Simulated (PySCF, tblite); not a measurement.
# F₃H₃OSi₂: changes of charge

Aim: compute the changes of charge of F₃H₃OSi₂ (`F[Si](F)(F)O[SiH3]`).

Computed with tblite 0.8.0 and PySCF 2.14.0 and routines of our own; the level stands in each step. Atoms count from 0.

## Step 1: The system as given

9 atoms, charge 0, multiplicity 1; geometry from: start built from the parent or by distance geometry.

## Step 2: Relaxing the molecule with GFN2-xTB

Job settings and geometry (Å):

```
{"job": {"kind": "relax", "xc": "GFN2-xTB", "basis": "xTB"}, "charge": 0, "multiplicity": 1}
Si     0.054600     1.399900    -0.557900
F      1.427300     1.747800    -1.222700
F     -0.989000     1.342200    -1.732000
F     -0.366700     2.633100     0.350600
O      0.088200     0.072800     0.298100
Si    -0.041200    -1.525300     0.631500
H      0.622800    -1.601700     1.930400
H     -1.448600    -1.809000     0.673700
H      0.679800    -2.247900    -0.422200
```

On the command line:

```bash
$ OMP_NUM_THREADS=1 python redox_run.py task.json out
```

This one command runs all jobs of the session in turn.

What it wrote:

```text
step      E/eV     max force
  0    -640.88183    0.813
  1    -640.89496    0.315
  2    -640.89673    0.100
  3    -640.89763    0.077
  4    -640.89842    0.093
  5    -640.89907    0.085
  6    -640.89936    0.053
  7    -640.89957    0.044
  8    -640.89968    0.034
  9    -640.89972    0.016
 10    -640.89973    0.011
 11    -640.89975    0.013
 12    -640.89976    0.017
 13    -640.89978    0.013
 14    -640.89978    0.004
```

Along the way:

| step | energy from step 0 (eV) | largest force (eV/Å) |
| --- | --- | --- |
| 0 | 0.0000 | 0.8128 |
| 1 | -0.0131 | 0.3151 |
| 2 | -0.0149 | 0.1002 |
| 3 | -0.0158 | 0.0774 |
| 4 | -0.0166 | 0.0928 |
| 5 | -0.0172 | 0.0847 |
| 6 | -0.0175 | 0.0527 |
| 7 | -0.0177 | 0.0442 |
| 8 | -0.0178 | 0.0344 |
| 9 | -0.0179 | 0.0157 |
| 10 | -0.0179 | 0.0112 |
| 11 | -0.0179 | 0.0125 |
| 12 | -0.0179 | 0.0174 |
| 13 | -0.0179 | 0.0130 |
| 14 | -0.0179 | 0.0042 |

Close pairs (by a distance rule), those that changed most:

| bond | before (Å) | after (Å) | change (Å) |
| --- | --- | --- | --- |
| Si5–H7 | 1.436 | 1.460 | +0.024 |
| Si0–F1 | 1.564 | 1.577 | +0.013 |
| Si0–F3 | 1.589 | 1.576 | -0.013 |
| Si5–H8 | 1.467 | 1.460 | -0.007 |
| Si0–F2 | 1.572 | 1.579 | +0.007 |
| Si0–O4 | 1.580 | 1.573 | -0.007 |
| O4–Si5 | 1.638 | 1.643 | +0.006 |
| Si5–H6 | 1.461 | 1.458 | -0.003 |

The final coordinates are the input of the step that follows.

## Step 3: Infrared spectrum with GFN2-xTB

Job settings and geometry (Å):

```
{"job": {"kind": "ir", "xc": "GFN2-xTB", "basis": "xTB"}, "charge": 0, "multiplicity": 1}
Si     0.041762     1.405289    -0.560953
F      1.439862     1.739548    -1.210532
F     -1.004922     1.337751    -1.740924
F     -0.360700     2.622833     0.355299
O      0.096902     0.080192     0.284871
Si    -0.026870    -1.519681     0.638470
H      0.626368    -1.604844     1.939420
H     -1.457186    -1.811041     0.667225
H      0.671907    -2.238051    -0.423236
```

What it wrote:

```text
mode    cm-1     km/mol
  1       7.1      0.43
  2      34.1      0.68
  3      48.9      1.03
  4     183.3      1.73
  5     184.1      0.99
  6     252.1     86.93
  7     283.2     63.92
  8     287.6     71.27
  9     558.4      1.43
 10     602.2     61.74
 11     618.5     64.24
 12     746.3    214.42
 13     761.5    212.79
 14     803.0    449.21
 15     854.5     12.62
 16     962.6    292.36
 17     971.4    292.75
 18    1201.1    746.96
 19    2283.6    352.13
 20    2293.7    240.01
 21    2307.6    140.44
ZPE 97.165  H(298)-E 123.070  G(298)-E 6.209 kJ/mol  S 391.95 J/(mol K)
```

Which atoms move in the most intense modes:

| cm⁻¹ | km/mol | atoms |
| --- | --- | --- |
| 746 | 214.4 | H6 61 %, H7 20 %, H8 14 % |
| 762 | 212.8 | H8 49 %, H7 43 % |
| 803 | 449.2 | H6 30 %, H7 29 %, H8 28 % |
| 963 | 292.4 | Si0 48 %, F2 30 %, F1 20 % |
| 971 | 292.8 | Si0 48 %, F3 34 %, F1 15 % |
| 1201 | 747.0 | O4 72 %, Si0 23 % |
| 2284 | 352.1 | H8 52 %, H7 44 % |
| 2294 | 240.0 | H7 48 %, H8 40 % |

## Step 4: Relaxing the molecule at BP86-D3(BJ)/def2-SVP

Settings changed since step 3:

```diff
@@ -1,2 +1,2 @@
-{"job": {"kind": "ir", "xc": "GFN2-xTB", "basis": "xTB"}, "charge": 0, "multiplicity": 1}
+{"job": {"xc": "BP86", "basis": "def2-SVP", "d3": "d3bj", "grid": 1, "kind": "geom"}, "charge": 0, "multiplicity": 1}
 Si     0.041762     1.405289    -0.560953
```

What it wrote:

```text
step   0  E = -955.37343074  max force = 0.025605
step   1  E = -955.38209241  max force = 0.007014
step   2  E = -955.38228166  max force = 0.000999
step   3  E = -955.38238699  max force = 0.002324
step   4  E = -955.38248674  max force = 0.006221
step   5  E = -955.38260543  max force = 0.002811
step   6  E = -955.38265961  max force = 0.000167
step   7  E = -955.38269296  max force = 0.002054
step   8  E = -955.38269504  max force = 0.003276
step   9  E = -955.38270561  max force = 0.002380
step  10  E = -955.38271365  max force = 0.000214
optimisation converged
```

Wall time 45 s (1 thread of AMD EPYC 7R43, shared host); peak memory 0.39 GiB.

Along the way:

| step | energy from step 0 (eV) | largest force component (eV/Å) |
| --- | --- | --- |
| 0 | 0.0000 | 1.3167 |
| 1 | -0.2357 | 0.3607 |
| 2 | -0.2408 | 0.0514 |
| 3 | -0.2437 | 0.1195 |
| 4 | -0.2464 | 0.3199 |
| 5 | -0.2497 | 0.1445 |
| 6 | -0.2511 | 0.0086 |
| 7 | -0.2520 | 0.1056 |
| 8 | -0.2521 | 0.1685 |
| 9 | -0.2524 | 0.1224 |
| 10 | -0.2526 | 0.0110 |

Close pairs (by a distance rule), those that changed most:

| bond | before (Å) | after (Å) | change (Å) |
| --- | --- | --- | --- |
| Si0–O4 | 1.573 | 1.624 | +0.051 |
| O4–Si5 | 1.643 | 1.690 | +0.047 |
| Si5–H8 | 1.460 | 1.500 | +0.040 |
| Si5–H7 | 1.460 | 1.500 | +0.040 |
| Si5–H6 | 1.458 | 1.496 | +0.038 |
| Si0–F2 | 1.579 | 1.613 | +0.034 |
| Si0–F3 | 1.576 | 1.608 | +0.032 |
| Si0–F1 | 1.577 | 1.610 | +0.032 |

The next job starts from the end point, and lists it.

| at the end point | value |
| --- | --- |
| point group (found at 0.08 Å tolerance) | C1 |
| rotational constants (GHz, main isotopes) | 3.752, 1.330, 1.329 |
| dipole moment (D) | 2.06 |

## Step 5: Single point (F3H3OSi2): B3LYP-D3(BJ)/ma-def2-SVP

Geometry: BP86-D3(BJ)/def2-SVP.

Job settings and geometry (Å):

```
{"job": {"kind": "sp", "xc": "B3LYP", "basis": "ma-def2-SVP", "d3": "d3bj", "grid": 2}, "charge": 0, "multiplicity": 1}
Si     0.119924     1.465578    -0.471900
F      1.525699     1.848236    -1.156737
F     -0.955224     1.210398    -1.646822
F     -0.368731     2.730634     0.392964
O      0.267041     0.153979     0.474772
Si    -0.071529    -1.499010     0.564290
H      0.519378    -1.997061     1.844999
H     -1.557019    -1.704938     0.556039
H      0.547726    -2.201528    -0.607774
```

What it wrote:

```text
coarse grid: 9456 points
cycle   1  E = -955.1006406015  dE =  4.825e-01  |g| = 1.035e+00  |ddm| = 3.125e+00
cycle   2  E = -954.8101181364  dE =  2.905e-01  |g| = 1.656e+00  |ddm| = 1.980e+00
cycle   3  E = -955.2854252752  dE = -4.753e-01  |g| = 1.189e-01  |ddm| = 1.196e+00
cycle   4  E = -955.2876104717  dE = -2.185e-03  |g| = 6.711e-02  |ddm| = 1.523e-01
cycle   5  E = -955.2883544589  dE = -7.440e-04  |g| = 7.788e-03  |ddm| = 4.104e-02
cycle   6  E = -955.2883671570  dE = -1.270e-05  |g| = 6.050e-04  |ddm| = 1.063e-02
cycle   7  E = -955.2883672481  dE = -9.113e-08  |g| = 1.724e-04  |ddm| = 1.311e-03
final grid: 85992 points
cycle   8  E = -955.4093312336  dE = -9.159e-06  |g| = 2.491e-03  |ddm| = 1.835e-02
cycle   9  E = -955.4093299747  dE =  1.259e-06  |g| = 3.756e-03  |ddm| = 3.866e-03
cycle  10  E = -955.4093322441  dE = -2.269e-06  |g| = 1.427e-04  |ddm| = 2.356e-03
cycle  11  E = -955.4093322456  dE = -1.537e-09  |g| = 1.244e-04  |ddm| = 2.070e-04
cycle  12  E = -955.4093322483  dE = -2.654e-09  |g| = 1.409e-05  |ddm| = 8.336e-05
converged SCF energy = -955.4093322483
```

Run time: 3.4 s. Hardware: 1 thread of AMD EPYC 7R43, shared host; peak memory 0.55 GiB.

## Step 6: Single point (F₃H₃OSi₂+ (doublet)): B3LYP-D3(BJ)/ma-def2-SVP

Geometry: BP86-D3(BJ)/def2-SVP, that of another charge or spin state.

Settings changed since step 5:

```diff
@@ -1,2 +1,2 @@
-{"job": {"kind": "sp", "xc": "B3LYP", "basis": "ma-def2-SVP", "d3": "d3bj", "grid": 2}, "charge": 0, "multiplicity": 1}
+{"job": {"kind": "sp", "xc": "B3LYP", "basis": "ma-def2-SVP", "d3": "d3bj", "grid": 2}, "charge": 1, "multiplicity": 2}
 Si     0.119924     1.465578    -0.471900
```

What it wrote:

```text
final grid: 85992 points
cycle   1  E = -954.9658716277  dE = -9.777e-12  |g| = 6.532e-06  |ddm| = 1.307e-05
converged SCF energy = -954.9658716277
```

It took 28 s on 1 thread of AMD EPYC 7R43, shared host; peak memory 0.58 GiB.

## Step 7: Relaxing the molecule with GFN2-xTB

This step treats F₃H₃OSi₂+ (doublet), labelled `F[Si](F)(F)[O+][SiH3]` (the label fixes atoms and charge, not where charge and spin sit).

Job settings and geometry (Å):

```
{"job": {"kind": "relax", "xc": "GFN2-xTB", "basis": "xTB"}, "charge": 1, "multiplicity": 2}
Si     0.136200     1.459500    -0.477200
F      1.515000     1.856900    -1.179800
F     -0.937800     1.202800    -1.643600
F     -0.371200     2.745300     0.372400
O      0.263800     0.150100     0.486100
Si    -0.082500    -1.500700     0.555500
H      0.519800    -1.991200     1.834000
H     -1.545600    -1.695900     0.561100
H      0.556700    -2.208400    -0.609000
```

What it wrote:

```text
step      E/eV     max force
  0    -625.46320    2.426
  1    -625.68509    1.071
  2    -625.73274    1.054
  3    -625.75495    0.749
  4    -625.79074    0.619
  5    -625.80227    0.477
  6    -625.82411    0.230
  7    -625.82722    0.205
  8    -625.83541    0.314
  9    -625.84131    0.333
 10    -625.84742    0.217
 11    -625.85222    0.220
 12    -625.85730    0.245
 13    -625.86157    0.227
 14    -625.86413    0.155
 15    -625.86595    0.164
 16    -625.86822    0.167
 17    -625.87138    0.243
 18    -625.87583    0.302
 19    -625.88045    0.263
 20    -625.88396    0.160
 21    -625.88701    0.154
 22    -625.89096    0.248
 23    -625.89636    0.354
 24    -625.90405    0.435
 25    -625.91520    0.467
 26    -625.92905    0.376
 27    -625.94305    0.309
 28    -625.95310    0.277
 29    -625.95673    0.571
 30    -625.96695    0.315
 31    -625.97227    0.269
 32    -625.98163    0.279
 33    -625.98799    0.291
 34    -625.99098    0.170
 35    -625.99269    0.121
 36    -625.99422    0.118
 37    -625.99550    0.114
 38    -625.99618    0.069
 39    -625.99650    0.052
 40    -625.99674    0.043
 41    -625.99711    0.056
 42    -625.99748    0.057
 43    -625.99770    0.027
 44    -625.99775    0.017
 45    -625.99777    0.014
 46    -625.99779    0.012
 47    -625.99781    0.014
 48    -625.99783    0.010
 49    -625.99784    0.007
```

The steps of the relaxation: (not every step is listed)

| step | energy from step 0 (eV) | largest force (eV/Å) |
| --- | --- | --- |
| 0 | 0.0000 | 2.4260 |
| 1 | -0.2219 | 1.0705 |
| 2 | -0.2695 | 1.0539 |
| 3 | -0.2917 | 0.7489 |
| 4 | -0.3275 | 0.6192 |
| 5 | -0.3391 | 0.4773 |
| 6 | -0.3609 | 0.2303 |
| 7 | -0.3640 | 0.2051 |
| 8 | -0.3722 | 0.3137 |
| 11 | -0.3890 | 0.2199 |
| 14 | -0.4009 | 0.1547 |
| 17 | -0.4082 | 0.2433 |
| 20 | -0.4208 | 0.1596 |
| 23 | -0.4332 | 0.3544 |
| 26 | -0.4658 | 0.3763 |
| 29 | -0.4935 | 0.5712 |
| 32 | -0.5184 | 0.2789 |
| 35 | -0.5295 | 0.1211 |
| 38 | -0.5330 | 0.0695 |
| 41 | -0.5339 | 0.0555 |
| 44 | -0.5345 | 0.0169 |
| 45 | -0.5346 | 0.0144 |
| 46 | -0.5346 | 0.0122 |
| 47 | -0.5346 | 0.0136 |
| 48 | -0.5346 | 0.0102 |
| 49 | -0.5346 | 0.0071 |

Distances of close pairs at the start and the end, largest changes first:

| bond | before (Å) | after (Å) | change (Å) |
| --- | --- | --- | --- |
| O4–Si5 | 1.688 | 1.584 | -0.104 |
| Si0–F3 | 1.623 | 1.559 | -0.063 |
| Si5–H7 | 1.476 | 1.532 | +0.055 |
| Si5–H8 | 1.505 | 1.451 | -0.054 |
| Si0–F2 | 1.606 | 1.560 | -0.046 |
| Si0–F1 | 1.598 | 1.560 | -0.038 |
| Si5–H6 | 1.496 | 1.532 | +0.036 |
| Si0–O4 | 1.631 | 1.643 | +0.012 |

The next job starts from the end point, and lists it.

## Step 8: Harmonic vibrations with GFN2-xTB

Job settings and geometry (Å):

```
{"job": {"kind": "ir", "xc": "GFN2-xTB", "basis": "xTB"}, "charge": 1, "multiplicity": 2}
Si     0.097693     1.525963    -0.568617
F      1.576682     1.731551    -1.019003
F     -0.915409     1.579501    -1.753864
F     -0.309685     2.453320     0.616673
O      0.003487    -0.003274     0.023412
Si     0.002405    -1.543088     0.396887
H      0.366436    -1.549716     1.884616
H     -1.415184    -1.797752     0.917561
H      0.647963    -2.378230    -0.598193
```

What it wrote:

```text
mode    cm-1     km/mol
  1     -15.3      3.92
  2      59.4      9.68
  3      63.2      7.90
  4     176.7      3.60
  5     181.9      4.56
  6     246.6    118.15
  7     282.7     74.74
  8     293.2     71.24
  9     366.6      1.29
 10     487.0     42.78
 11     493.9      1.91
 12     544.5     79.32
 13     667.6     14.62
 14     713.9     61.21
 15     859.0    110.75
 16    1055.2    251.27
 17    1058.3    259.51
 18    1158.9    561.61
 19    1515.4     70.44
 20    1767.3     30.24
 21    2386.6     73.53
ZPE 86.090  H(298)-E 112.976  G(298)-E -5.875 kJ/mol  S 398.63 J/(mol K)
```

Which atoms move in the most intense modes:

| cm⁻¹ | km/mol | atoms |
| --- | --- | --- |
| 247 | 118.2 | F3 23 %, Si5 20 %, F2 19 %, F1 19 % |
| 283 | 74.7 | O4 34 %, Si0 21 %, F3 18 %, F1 15 % |
| 544 | 79.3 | Si0 39 %, Si5 28 %, H8 13 % |
| 859 | 110.8 | F2 26 %, F1 25 %, F3 25 %, Si0 21 % |
| 1055 | 251.3 | Si0 49 %, F2 33 %, F1 14 % |
| 1058 | 259.5 | Si0 49 %, F3 30 %, F1 20 % |
| 1159 | 561.6 | O4 78 %, Si5 16 % |
| 2387 | 73.5 | H8 97 % |

## Step 9: Optimising the geometry at BP86-D3(BJ)/def2-SVP

This step treats F₃H₃OSi₂+ (doublet), labelled `F[Si](F)(F)[O+][SiH3]` (the label fixes atoms and charge, not where charge and spin sit).

Settings changed since step 8:

```diff
@@ -1,2 +1,2 @@
-{"job": {"kind": "ir", "xc": "GFN2-xTB", "basis": "xTB"}, "charge": 1, "multiplicity": 2}
+{"job": {"xc": "BP86", "basis": "def2-SVP", "d3": "d3bj", "grid": 1, "kind": "geom"}, "charge": 1, "multiplicity": 2}
 Si     0.097693     1.525963    -0.568617
```

What it wrote:

```text
step   0  E = -954.96899243  max force = 0.026439
step   1  E = -954.97737203  max force = 0.003389
step   2  E = -954.97743382  max force = 0.000647
step   3  E = -954.97744291  max force = 0.000313
optimisation converged
```

Wall time 22 s (1 thread of AMD EPYC 7R43, shared host); peak memory 0.39 GiB.

The steps of the relaxation:

| step | energy from step 0 (eV) | largest force component (eV/Å) |
| --- | --- | --- |
| 0 | 0.0000 | 1.3595 |
| 1 | -0.2280 | 0.1743 |
| 2 | -0.2297 | 0.0333 |
| 3 | -0.2299 | 0.0161 |

Distances of close pairs at the start and the end, largest changes first:

| bond | before (Å) | after (Å) | change (Å) |
| --- | --- | --- | --- |
| Si0–O4 | 1.643 | 1.704 | +0.061 |
| O4–Si5 | 1.584 | 1.631 | +0.046 |
| Si5–H6 | 1.532 | 1.570 | +0.038 |
| Si5–H7 | 1.532 | 1.568 | +0.036 |
| Si0–F2 | 1.560 | 1.592 | +0.032 |
| Si0–F1 | 1.560 | 1.591 | +0.031 |
| Si5–H8 | 1.451 | 1.482 | +0.031 |
| Si0–F3 | 1.559 | 1.589 | +0.030 |

The next job starts from the end point, and lists it.

| at the end point | value |
| --- | --- |
| point group (found at 0.08 Å tolerance) | C1 |
| rotational constants (GHz, main isotopes) | 3.611, 1.285, 1.280 |
| ⟨S²⟩ | 0.754 |

## Step 10: Single point (F3H3OSi2): B3LYP-D3(BJ)/ma-def2-SVP

Geometry: BP86-D3(BJ)/def2-SVP, that of another charge or spin state.

Job settings and geometry (Å):

```
{"job": {"kind": "sp", "xc": "B3LYP", "basis": "ma-def2-SVP", "d3": "d3bj", "grid": 2}, "charge": 0, "multiplicity": 1}
Si     0.091548     1.609968    -0.581285
F      1.603851     1.807862    -1.034419
F     -0.937287     1.654260    -1.795662
F     -0.319994     2.560717     0.623422
O     -0.012763     0.014851     0.008061
Si     0.005318    -1.570341     0.390755
H      0.389337    -1.658687     1.910038
H     -1.423276    -1.913105     0.938632
H      0.653293    -2.501043    -0.562651
```

What it wrote:

```text
coarse grid: 9456 points
cycle   1  E = -955.0594816874  dE =  5.185e-01  |g| = 1.045e+00  |ddm| = 3.582e+00
cycle   2  E = -954.7462816689  dE =  3.132e-01  |g| = 1.693e+00  |ddm| = 2.336e+00
cycle   3  E = -955.2502325918  dE = -5.040e-01  |g| = 1.392e-01  |ddm| = 1.341e+00
cycle   4  E = -955.2535662225  dE = -3.334e-03  |g| = 6.850e-02  |ddm| = 1.856e-01
cycle   5  E = -955.2543212120  dE = -7.550e-04  |g| = 9.732e-03  |ddm| = 4.403e-02
cycle   6  E = -955.2543441858  dE = -2.297e-05  |g| = 8.815e-04  |ddm| = 1.621e-02
cycle   7  E = -955.2543444325  dE = -2.467e-07  |g| = 2.967e-04  |ddm| = 2.120e-03
final grid: 85992 points
cycle   8  E = -955.3760793335  dE = -9.446e-06  |g| = 2.795e-03  |ddm| = 1.953e-02
cycle   9  E = -955.3760778353  dE =  1.498e-06  |g| = 4.161e-03  |ddm| = 4.616e-03
cycle  10  E = -955.3760805986  dE = -2.763e-06  |g| = 1.267e-04  |ddm| = 2.828e-03
cycle  11  E = -955.3760805997  dE = -1.073e-09  |g| = 1.153e-04  |ddm| = 2.296e-04
cycle  12  E = -955.3760806020  dE = -2.368e-09  |g| = 1.512e-05  |ddm| = 8.378e-05
converged SCF energy = -955.3760806020
```

Run time: 3.2 s. Hardware: 1 thread of AMD EPYC 7R43, shared host; peak memory 0.55 GiB.

## Step 11: Single point (F3H3OSi2+ (doublet), F[Si](F)(F)[O+][SiH3]): B3LYP-D3(BJ)/ma-def2-SVP

Geometry: BP86-D3(BJ)/def2-SVP.

Settings changed since step 10:

```diff
@@ -1,2 +1,2 @@
-{"job": {"kind": "sp", "xc": "B3LYP", "basis": "ma-def2-SVP", "d3": "d3bj", "grid": 2}, "charge": 0, "multiplicity": 1}
+{"job": {"kind": "sp", "xc": "B3LYP", "basis": "ma-def2-SVP", "d3": "d3bj", "grid": 2}, "charge": 1, "multiplicity": 2}
 Si     0.091548     1.609968    -0.581285
```

What it wrote:

```text
final grid: 85992 points
cycle   1  E = -954.9898822124  dE = -9.072e-11  |g| = 8.244e-06  |ddm| = 2.886e-05
converged SCF energy = -954.9898822124
```

Wall time 19 s (1 thread of AMD EPYC 7R43, shared host); peak memory 0.58 GiB.

## Step 12: Single point (F₃H₃OSi₂): B3LYP-D3(BJ)/ma-def2-SVP in N,N-dimethylformamide

Geometry: BP86-D3(BJ)/def2-SVP.

Job settings and geometry (Å):

```
{"job": {"kind": "sp", "xc": "B3LYP", "basis": "ma-def2-SVP", "d3": "d3bj", "grid": 2, "solvent": "N,N-dimethylformamide"}, "charge": 0, "multiplicity": 1}
Si     0.119924     1.465578    -0.471900
F      1.525699     1.848236    -1.156737
F     -0.955224     1.210398    -1.646822
F     -0.368731     2.730634     0.392964
O      0.267041     0.153979     0.474772
Si    -0.071529    -1.499010     0.564290
H      0.519378    -1.997061     1.844999
H     -1.557019    -1.704938     0.556039
H      0.547726    -2.201528    -0.607774
```

What it wrote:

```text
final grid: 85992 points
cycle   1  E = -955.4133868993  dE = -2.164e-04  |g| = 1.304e-02  |ddm| = 1.432e-01
cycle   2  E = -955.4133640733  dE =  2.283e-05  |g| = 1.844e-02  |ddm| = 2.451e-02
cycle   3  E = -955.4134180679  dE = -5.399e-05  |g| = 1.581e-03  |ddm| = 1.256e-02
cycle   4  E = -955.4134184645  dE = -3.966e-07  |g| = 5.967e-04  |ddm| = 1.861e-03
cycle   5  E = -955.4134185218  dE = -5.730e-08  |g| = 2.105e-04  |ddm| = 5.033e-04
cycle   6  E = -955.4134185305  dE = -8.720e-09  |g| = 2.644e-05  |ddm| = 2.066e-04
converged SCF energy = -955.4134185305
```

Run time: 3 s. Hardware: 1 thread of AMD EPYC 7R43, shared host; peak memory 0.57 GiB.

## Step 13: Single point (F3H3OSi2+ (doublet), F[Si](F)(F)[O+][SiH3]): B3LYP-D3(BJ)/ma-def2-SVP in N,N-dimethylformamide

Geometry: BP86-D3(BJ)/def2-SVP.

Job settings and geometry (Å):

```
{"job": {"kind": "sp", "xc": "B3LYP", "basis": "ma-def2-SVP", "d3": "d3bj", "grid": 2, "solvent": "N,N-dimethylformamide"}, "charge": 1, "multiplicity": 2}
Si     0.091548     1.609968    -0.581285
F      1.603851     1.807862    -1.034419
F     -0.937287     1.654260    -1.795662
F     -0.319994     2.560717     0.623422
O     -0.012763     0.014851     0.008061
Si     0.005318    -1.570341     0.390755
H      0.389337    -1.658687     1.910038
H     -1.423276    -1.913105     0.938632
H      0.653293    -2.501043    -0.562651
```

What it wrote:

```text
final grid: 85992 points
cycle   1  E = -955.0886176432  dE = -2.251e-03  |g| = 3.243e-02  |ddm| = 2.559e-01
cycle   2  E = -955.0880482814  dE =  5.694e-04  |g| = 5.210e-02  |ddm| = 7.292e-02
cycle   3  E = -955.0890706120  dE = -1.022e-03  |g| = 1.016e-02  |ddm| = 4.094e-02
cycle   4  E = -955.0891092558  dE = -3.864e-05  |g| = 3.412e-03  |ddm| = 7.990e-03
cycle   5  E = -955.0891183666  dE = -9.111e-06  |g| = 2.183e-03  |ddm| = 5.454e-03
cycle   6  E = -955.0891220069  dE = -3.640e-06  |g| = 4.093e-04  |ddm| = 4.501e-03
cycle   7  E = -955.0891221755  dE = -1.686e-07  |g| = 1.135e-04  |ddm| = 1.011e-03
cycle   8  E = -955.0891221806  dE = -5.010e-09  |g| = 9.060e-05  |ddm| = 2.196e-04
converged SCF energy = -955.0891221806
```

Run time: 5.6 s. Hardware: 1 thread of AMD EPYC 7R43, shared host; peak memory 0.57 GiB.

[end of part 1 of 2]
